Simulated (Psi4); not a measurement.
# C2H6Se (dimethyl selenide): HF/3-21G

What is the energy change on altering one bond length of C2H6Se (dimethyl selenide) at HF/3-21G? 

The calculation is run with Psi4 1.11.

## Step 1: The system as given

C2H6Se: 9 atoms, total charge 0, spin state singlet. As SMILES, `C[Se]C`. The coordinates come from a PBE0-D4/def2-TZVP relaxation.

Bond lengths: C1–Se2 1.940 Å, Se2–C3 1.940 Å, C1–H4 1.090 Å, C1–H5 1.089 Å, C1–H6 1.090 Å, C3–H7 1.090 Å, C3–H8 1.090 Å, C3–H9 1.089 Å. Some angles: C1–Se2–C3 96.9°, Se2–C1–H4 110.4°, Se2–C1–H5 107.0°, Se2–C1–H6 110.4°, Se2–C3–H7 110.4°, Se2–C3–H8 110.4°, Se2–C3–H9 107.0°, H4–C1–H5 109.3°, H4–C1–H6 110.4°, H5–C1–H6 109.3°.

## Step 2: A single-point energy at HF/3-21G

calc.py

```python
import psi4

psi4.set_memory(1600000000)
psi4.set_num_threads(1)
psi4.core.set_output_file('psi4.out', False)

geom = psi4.geometry("""
0 1
C     -0.594400     0.668400    -1.138000
Se     1.137100     0.569700    -0.268200
C      0.625700    -0.672800     1.131400
H     -0.892600    -0.313800    -1.503200
H     -0.489400     1.349300    -1.982000
H     -1.343000     1.060700    -0.450400
H     -0.158200    -0.242200     1.753800
H      0.291600    -1.615500     0.699100
H      1.511500    -0.850200     1.740300
units angstrom
symmetry c1
no_reorient
no_com
""")

psi4.set_options({
    'basis': '3-21G',
    'puream': True,
    'e_convergence': 1e-09,
    'd_convergence': 1e-08,
    'scf_type': 'pk',
})

energy_value, wavefunction = psi4.energy("hf", molecule=geom, return_wfn=True)
psi4.oeprop(wavefunction, "LOWDIN_CHARGES", "QUADRUPOLE", "WIBERG_LOWDIN_INDICES", title="HF")
print('E =', round(energy_value, 9))
```

Launch:

```console
$ python calc.py
```

psi4.out:

```text
[...]
  Running in c1 symmetry.
[...]
  Nuclear repulsion =  187.068899557279138
[...]
  Multiplicity = 1
[...]
  Nalpha       = 26
  Nbeta        = 26
[...]
    Number of basis functions: 52
[...]
   @RHF iter   1: -2467.08634795843682   -3.20463e+00   1.13692e-02 ADIIS/DIIS
[...]
   @RHF iter   9: -2467.27195775058635   -6.36646e-12   8.71718e-09 DIIS
[...]
    Orbital Energies [Eh]
    ---------------------
    Doubly Occupied:
       1A   -457.941378     2A    -60.358388     3A    -53.862103
       4A    -53.861473     5A    -53.860199     6A    -11.189158
       7A    -11.189047     8A     -8.844999     9A     -6.553447
      10A     -6.549435    11A     -6.541560    12A     -2.526489
      13A     -2.525856    14A     -2.516455    15A     -2.512217
      16A     -2.510627    17A     -1.029156    18A     -0.948834
      19A     -0.784884    20A     -0.595375    21A     -0.594422
      22A     -0.571337    23A     -0.566483    24A     -0.463476
      25A     -0.407950    26A     -0.311170
[...]
  @RHF Final Energy: -2467.27195775058635
   => Energetics <=
    Nuclear Repulsion Energy =            187.0688995572791384
    One-Electron Energy =               -3809.4498814270687035
    Two-Electron Energy =                1155.1090241192030135
    Total Energy =                      -2467.2719577505868074
[...]
 Multipole Moments:
 ------------------------------------------------------------------------------------
     Multipole            Electronic (a.u.)      Nuclear  (a.u.)        Total (a.u.)
 ------------------------------------------------------------------------------------
 L = 1.  Multiply by 2.5417464519 to convert [e a0] to [Debye]
 Dipole X            :        -71.8674434           71.3732550           -0.4941884
 Dipole Y            :        -35.6497590           35.3977829           -0.2519761
 Dipole Z            :         16.9368022          -16.8200743            0.1167279
 Magnitude           :                                                    0.5668682
 L = 2.  Multiply by 1.3450342976 to convert [e a0^2] to [Debye ang]
 Quadrupole XX       :       -217.4947933          191.6423911          -25.8524021
 Quadrupole XY       :        -49.5238911           48.5421319           -0.9817593
[...]
```

Standard output:

```text
E = -2467.271957751
```

Run time: 1.8 s. Hardware: 1 thread of Intel Xeon Platinum 8488C (Sapphire Rapids), shared host; peak memory 0.21 GiB.

## Step 3: The distorted shape: energy and forces at HF/3-21G

job.json

```json
{
  "schema_name": "qcschema_input",
  "schema_version": 1,
  "molecule": {
    "schema_name": "qcschema_molecule",
    "schema_version": 2,
    "symbols": ["C", "Se", "C", "H", "H", "H", "H", "H", "H"],
    "geometry": [-1.22245816, 0.61977537, -1.35309304, 2.04960262, 0.4332594, 0.29059075, 1.08319668, -1.91472531, 2.93545143, -1.78597449, -1.23631363, -2.04322102, -0.92483197, 2.54980746, -3.74543718, -2.63710714, 1.36111493, -0.05371735, -0.39815963, -1.10100924, 4.11161697, 0.45183919, -3.69617013, 2.11852283, 2.75711609, -2.24996273, 4.08610567],
    "molecular_charge": 0,
    "molecular_multiplicity": 1,
    "fix_symmetry": "c1",
    "fix_com": true,
    "fix_orientation": true
  },
  "driver": "gradient",
  "model": {
    "method": "hf",
    "basis": "3-21G"
  },
  "keywords": {
    "puream": true,
    "e_convergence": 1e-09,
    "d_convergence": 1e-08,
    "scf_type": "pk",
    "scf_properties": ["DIPOLE", "QUADRUPOLE", "LOWDIN_CHARGES"]
  }
}
```

Launch:

```console
$ psi4 --qcschema job.json -n 1 --memory 1600MB
```

stdout (excerpt; [...] marks lines left out):

```text
[...]
  Running in c1 symmetry.
[...]
  Nuclear repulsion =  184.855823338931515
[...]
  Multiplicity = 1
[...]
  Nalpha       = 26
  Nbeta        = 26
[...]
    Number of basis functions: 52
[...]
   @RHF iter   1: -2466.98752446391063   -3.37486e+00   1.14845e-02 DIIS/ADIIS
[...]
   @RHF iter  11: -2467.18589285340931    3.18323e-12   2.05320e-09 DIIS
[...]
  @RHF Final Energy: -2467.18589285340931
   => Energetics <=
    Nuclear Repulsion Energy =            184.8558233389315149
    One-Electron Energy =               -3804.8095366470506633
    Two-Electron Energy =                1152.7678204547096357
    Total Energy =                      -2467.1858928534093138
[...]
 Multipole Moments:
 ------------------------------------------------------------------------------------
     Multipole            Electronic (a.u.)      Nuclear  (a.u.)        Total (a.u.)
 ------------------------------------------------------------------------------------
 L = 1.  Multiply by 2.5417464519 to convert [e a0] to [Debye]
 Dipole X            :        -66.7733501           66.3138023           -0.4595479
 Dipole Y            :         -2.9575255            2.5885866           -0.3689389
 Dipole Z            :        -23.5638801           23.8481058            0.2842256
 Magnitude           :                                                    0.6542816
 L = 2.  Multiply by 1.3450342976 to convert [e a0^2] to [Debye ang]
 Quadrupole XX       :       -203.6326218          177.7996566          -25.8329652
 Quadrupole XY       :         -2.4836931            2.0276548           -0.4560383
[...]
  -Total Gradient:
     Atom            X                  Y                   Z
    ------   -----------------  -----------------  -----------------
       1        0.005800196935    -0.047717806918     0.064707019148
       2       -0.018239411683    -0.012940780058     0.009094385882
       3        0.006127210017     0.011559938284    -0.012530268944
       4       -0.001189588988    -0.012283251410     0.006619607014
       5        0.012316205910     0.066822667871    -0.081969021950
       6       -0.003837596136    -0.004210220492     0.012816224943
       7       -0.004838847276     0.004278954825     0.002905799099
       8       -0.001719496674    -0.005231168799    -0.004402330314
       9        0.005581328033    -0.000278333282     0.002758585154
[...]
```

The result, in JSON:

```text
{
 "driver": "gradient",
 "model": {
  "method": "hf",
  "basis": "3-21G"
 },
 "success": true,
 "return_result": [0.005800196935399016, -0.04771780691802508, 0.06470701914817562, -0.018239411683208445, -0.012940780057970627, 0.009094385882182757, 0.0061272100168207055, 0.011559938283754415, -0.012530268943634376, -0.0011895889875901122, -0.012283251409638096, 0.006619607013923154, 0.012316205909841858, 0.06682266787132687, -0.08196902194957795, -0.0038375961363277533, -0.00421022049217766, 0.012816224942779952, -0.004838847275594166, 0.0042789548249525244, 0.0029057990989326266, -0.0017194966741464202, -0.005231168798800562, -0.004402330313820674, 0.005581328032794625, -0.00027833328228134974, 0.00275858515356478],
 "properties": {
  "calcinfo_nbasis": 52,
  "calcinfo_nmo": 52,
  "calcinfo_nalpha": 26,
  "calcinfo_nbeta": 26,
  "calcinfo_natom": 9,
  "nuclear_repulsion_energy": 184.85582333893151,
  "return_energy": -2467.1858928534093,
  "return_gradient": [0.005800196935399016, -0.04771780691802508, 0.06470701914817562, -0.018239411683208445, -0.012940780057970627, 0.009094385882182757, 0.0061272100168207055, 0.011559938283754415, -0.012530268943634376, -0.0011895889875901122, -0.012283251409638096, 0.006619607013923154, 0.012316205909841858, 0.06682266787132687, -0.08196902194957795, -0.0038375961363277533, -0.00421022049217766, 0.012816224942779952, -0.004838847275594166, 0.0042789548249525244, 0.0029057990989326266, -0.0017194966741464202, -0.005231168798800562, -0.004402330313820674, 0.005581328032794625, -0.00027833328228134974, 0.00275858515356478],
  "scf_one_electron_energy": -3804.8095366470507,
  "scf_two_electron_energy": 1152.7678204547096,
  "scf_dipole_moment": [-0.45954786526651503, -0.3689388981160304, 0.28422561820796943],
  "scf_total_energy": -2467.1858928534093,
  "scf_total_gradient": [0.005800196935399016, -0.04771780691802508, 0.06470701914817562, -0.018239411683208445, -0.012940780057970627, 0.009094385882182757, 0.0061272100168207055, 0.011559938283754415, -0.012530268943634376, -0.0011895889875901122, -0.012283251409638096, 0.006619607013923154, 0.012316205909841858, 0.06682266787132687, -0.08196902194957795, -0.0038375961363277533, -0.00421022049217766, 0.012816224942779952, -0.004838847275594166, 0.0042789548249525244, 0.0029057990989326266, -0.0017194966741464202, -0.005231168798800562, -0.004402330313820674, 0.005581328032794625, -0.00027833328228134974, 0.00275858515356478],
  "scf_iterations": 11
 }
}
```

Wall time 2.3 s (1 thread of Intel Xeon Platinum 8488C (Sapphire Rapids), shared host); peak memory 0.21 GiB.

## Step 4: What came out

At HF/3-21G:

```
                                                         quantity           value
                                        first shape: total energy  -2467.27196 Eh
                                       first shape: dipole moment          1.44 D
                                         first shape: HOMO energy        -8.47 eV
                                         first shape: LUMO energy         4.96 eV
                                       first shape: HOMO–LUMO gap        13.43 eV
                                    distorted shape: total energy  -2467.18589 Eh
                                   distorted shape: dipole moment          1.66 D
                                     distorted shape: HOMO energy        -8.58 eV
                                     distorted shape: LUMO energy         4.04 eV
                                   distorted shape: HOMO–LUMO gap        12.62 eV
                        distorted shape: largest force on an atom      5.475 eV/Å
energy change with the C1–H5 bond stretched from 1.089 to 1.634 Å        2.342 eV
```

In words: With the C1–H5 bond stretched from 1.089 to 1.634 Å the energy rises by 2.34 eV (226 kJ/mol). The first shape isn't relaxed at this level, so the change isn't measured from a minimum.
